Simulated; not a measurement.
This script for vertical spin-state energies of C3H7BS, SMILES B/C=C/SC with the DFT code, driven from Python holds a mistake.

`c3h7bs.py`:
```python
import dft as az

geometry_ang = [
    ('B', (2.2861, 0.4946, 0.8133)),
    ('C', (1.0033, -0.3659, 0.5541)),
    ('C', (0.3983, -0.3726, -0.6375)),
    ('S', (-1.0695, -1.371, -0.9054)),
    ('C', (-2.2085, -0.0248, -0.4583)),
    ('H', (2.7495, 1.1604, -0.0465)),
    ('H', (2.797, 0.481, 1.8782)),
    ('H', (0.6065, -0.9626, 1.3695)),
    ('H', (0.7845, 0.2166, -1.465)),
    ('H', (-2.0319, 0.2911, 0.5912)),
    ('H', (-3.2527, -0.3864, -0.5541)),
    ('H', (-2.0626, 0.8395, -1.1397)),
]
mol = az.Crystal.molecule()
for symbol, xyz in geometry_ang:
    mol = mol.atom(symbol, xyz)

job = mol.calculation()
job = job.basis(gaussian='6-31G*')
job = job.functional('b3lyp')
found = {}
for unpaired in [0, 2]:
    r = job.spin('collinear', total=unpaired).run(outdir='tmp', threads=1, pin='off').report
    s = unpaired / 2
    found[unpaired] = r['free_energy_ev']
    print(f'2S+1 = {unpaired + 1}: E = {found[unpaired]:.5f} eV, <S^2> = {abs(r["mean_field"]["state"]["spin_squared"]):.3f} (pure state {s * (s + 1):.2f})')
lowest = min(found, key=found.get)
for unpaired, e in found.items():
    print(f'multiplicity {unpaired + 1}: {96.485332 * (e - found[lowest]):.1f} kJ/mol above the lowest')
```

```console
$ python c3h7bs.py
Traceback (most recent call last):
  File "c3h7bs.py", line 26, in <module>
    r = job.spin('collinear', total=unpaired).run(outdir='tmp', threads=1, pin='off').report
        ~~~~~~~~~~~~~~~~~~~~~~~~~~~~~~~~~~~~~~~~~^^^^^^^^^^^^^^^^^^^^^^^^^^^^^^^^^^^^
TypeError: Calculation.run() got an unexpected keyword argument 'outdir'
```

Why does it end like this?

The fault: run() has no such keyword. Mended:

```diff
--- before
+++ after
@@ -25,3 +25,3 @@
 for unpaired in [0, 2]:
-    r = job.spin('collinear', total=unpaired).run(outdir='tmp', threads=1, pin='off').report
+    r = job.spin('collinear', total=unpaired).run(threads=1, pin='off').report
     s = unpaired / 2
```

With that change:

```console
$ python c3h7bs.py
2S+1 = 1: E = -14735.69248 eV, <S^2> = 0.000 (pure state 0.00)
2S+1 = 3: E = -14732.18009 eV, <S^2> = 2.005 (pure state 2.00)
multiplicity 1: 0.0 kJ/mol above the lowest
multiplicity 3: 338.9 kJ/mol above the lowest
```

Total energies depend on the basis set; only differences at equal settings carry meaning. The geometry is a force-field or estimated start, not a minimum of this method, and the basis set is short of its limit. All parts are taken at fixed geometry, without zero-point energy. b3lyp holds the VWN-RPA fit, as in Gaussian; the form of ORCA and Turbomole is b3lyp5. Timing: 20 s on 1 thread of Arm Neoverse V2, with other jobs on the host, peak memory 0.31 GiB.
